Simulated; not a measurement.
**CaZn: a listed cell, distorted in several ways**

A set of self-consistent runs on CaZn under random distortions, further strains and shifts, distortions that keep the symmetry, other functionals, to map its energy surface near the listed cell.

Computed with an electronic-structure code (DFT PBEsol, scalar-relativistic, plane waves, PAW, unless a step's input says otherwise).

### Step 1. The system as given

Symmetry: P-6m2, No. 187, hexagonal system. The conventional cell has a = 3.918 Å, b = 3.918 Å, c = 4.331 Å, α = 90.00°, β = 90.00°, γ = 120.00°. Ca (site symmetry -6m2) has 6 Zn at 3.13 Å as nearest neighbours. Zn (site symmetry -6m2) has 6 Ca at 3.13 Å as nearest neighbours.

Structure file:

```
CELL_PARAMETERS angstrom
3.91817 0.00000 0.00000
-1.95909 3.39323 0.00000
0.00000 0.00000 4.33063
ATOMIC_POSITIONS crystal
Ca 0.00000 0.00000 0.00000
Zn 0.66667 0.33333 0.50000
```

The structure comes from the Materials Project (structure only).

### Step 2. A change within the space group

What differs from the listed cell: strain xx, yy, zz, yz, xz, xy = -1.8, -1.8, +1.2, +0.0, +0.0, +0.0 %.

input.yaml reads:

```yaml
crystal:
  lattice:
    - [3.8483875995, 0.0, 0.0]
    - [-1.9241937998, 3.3328014248, 0.0]
    - [0.0, 0.0, 4.3834183553]
  atoms:
    - { symbol: Ca, position: [0.0, 0.0, 0.0] }
    - { symbol: Zn, position: [0.66666667, 0.33333333, 0.5] }
basis:
  ecutwfc: 420
kpoints:
  mp_grid: { grid: [12, 12, 10] }
hamiltonian:
  xc: pbesol
scf:
  occupations: { method: gaussian, width: 0.1 }
output:
  forces: true
  stress: true
  eigenvalues: true
```

Command:

```console
$ dft run input.yaml --threads 1 --pin off --max-ram 1331MiB --backend cpu --events-out ev --progress --plain --runs-dir out
```

### Step 3. A distortion of lower symmetry

input.yaml reads:

```yaml
crystal:
  lattice:
    - [4.2320548266, 0.0, -0.0158294077]
    - [-2.1160274133, 3.5836293515, 0.0079147038]
    - [-0.0174957371, 0.0, 4.2358305531]
  atoms:
    - { symbol: Ca, position: [0.0044205604, 0.0088411208, 0.0] }
    - { symbol: Zn, position: [0.6622461096, 0.3244922092, 0.5] }
basis:
  ecutwfc: 420
kpoints:
  mp_grid: { grid: [10, 10, 10] }
hamiltonian:
  xc: pbesol
scf:
  occupations: { method: gaussian, width: 0.1 }
output:
  forces: true
  stress: true
  eigenvalues: true
```

### Step 4. A change within the space group

input.yaml reads:

```yaml
crystal:
  lattice:
    - [3.883180951, 0.0, 0.0]
    - [-1.9415904755, 3.3629333511, 0.0]
    - [0.0, 0.0, 4.551793172]
  atoms:
    - { symbol: Ca, position: [0.0, 0.0, 0.0] }
    - { symbol: Zn, position: [0.66666667, 0.33333333, 0.5] }
basis:
  ecutwfc: 420
kpoints:
  mp_grid: { grid: [12, 12, 10] }
hamiltonian:
  xc: pbesol
scf:
  occupations: { method: gaussian, width: 0.1 }
output:
  forces: true
  stress: true
  eigenvalues: true
```

### Step 5. Functional and cell changed: PBE

input.yaml: that of step 4 with these lines changed.

```diff
@@ -2,5 +2,5 @@
   lattice:
-    - [3.883180951, 0.0, 0.0]
-    - [-1.9415904755, 3.3629333511, 0.0]
-    - [0.0, 0.0, 4.551793172]
+    - [3.8519139527, 0.0, 0.0]
+    - [-1.9259569764, 3.3358553363, 0.0]
+    - [0.0, 0.0, 4.1924376605]
   atoms:
@@ -13,3 +13,3 @@
 hamiltonian:
-  xc: pbesol
+  xc: pbe
 scf:
```

### Step 6. A random distortion, cell strained

input.yaml reads:

```yaml
crystal:
  lattice:
    - [4.0384188548, 0.0377711608, 0.0783634042]
    - [-1.9864986426, 3.4252818151, -0.0686349814]
    - [0.08661256, -0.037589851, 4.3515882395]
  atoms:
    - { symbol: Ca, position: [0.006140761, -0.0155426904, 0.0150486257] }
    - { symbol: Zn, position: [0.660525909, 0.3488760204, 0.4849513743] }
basis:
  ecutwfc: 420
kpoints:
  mp_grid: { grid: [10, 10, 8] }
hamiltonian:
  xc: pbesol
scf:
  occupations: { method: gaussian, width: 0.1 }
output:
  forces: true
  stress: true
  eigenvalues: true
  populations: true
```

### Step 7. A random distortion, cell strained

input.yaml reads:

```yaml
crystal:
  lattice:
    - [3.9809392978, -0.0052503481, 0.0787552212]
    - [-1.9950165837, 3.2899572507, -0.026110062]
    - [0.0870456228, 0.0169327555, 4.2148270073]
  atoms:
    - { symbol: Ca, position: [-0.0236586329, -0.0167775002, -0.013018897] }
    - { symbol: Zn, position: [0.6903253029, 0.3501108302, 0.513018897] }
basis:
  ecutwfc: 420
kpoints:
  mp_grid: { grid: [12, 12, 10] }
hamiltonian:
  xc: pbesol
scf:
  occupations: { method: gaussian, width: 0.1 }
output:
  forces: true
  stress: true
  eigenvalues: true
```

What does the calculation give? Wanted: for each run, case; energy; pressure; largest force.

As calculated:

```
step                                case  energy (meV/atom)  pressure (GPa)  largest force (eV/Å)  gap on the mesh (eV)
   2     a change within the space group               +0.0            -1.3                  0.00                  0.00
   3      a distortion of lower symmetry             +55.3*            -3.6                  0.05                  0.00
   4     a change within the space group              +25.4            -2.6                  0.00                  0.00
   5    functional and cell changed: PBE                n/a             1.7                  0.00                  0.00
   6  a random distortion, cell strained             +39.9*            -2.5                  0.32                  0.00
   7  a random distortion, cell strained              +24.1            -0.2                  0.48                  0.00
```

Energies are counted from step 2, with the smearing taken to zero; a star marks another k mesh, which can shift energies by itself, so starred rows don't rank against the others. Other atoms or functionals have another zero of energy (n/a). A gap of 0.00 means none on the mesh at this level.

**Reading.** Among the distorted cells of the listed formula and level the largest force, 0.48 eV/Å, comes in step 7, shared by 2 atoms. The pressure is -0.2 GPa in the smallest cell and -3.6 GPa in the largest; between them shape and moved atoms count too. The distorted cells of the listed formula and level show no gap on the mesh.

Wall-clock times with 2 atoms in the input: PBE single point, 6.9 s; PBEsol single point (5 runs), 6 to 39 s each. They ran on one thread (processor not recorded). This isn't a like-for-like benchmark. The program was a development build.
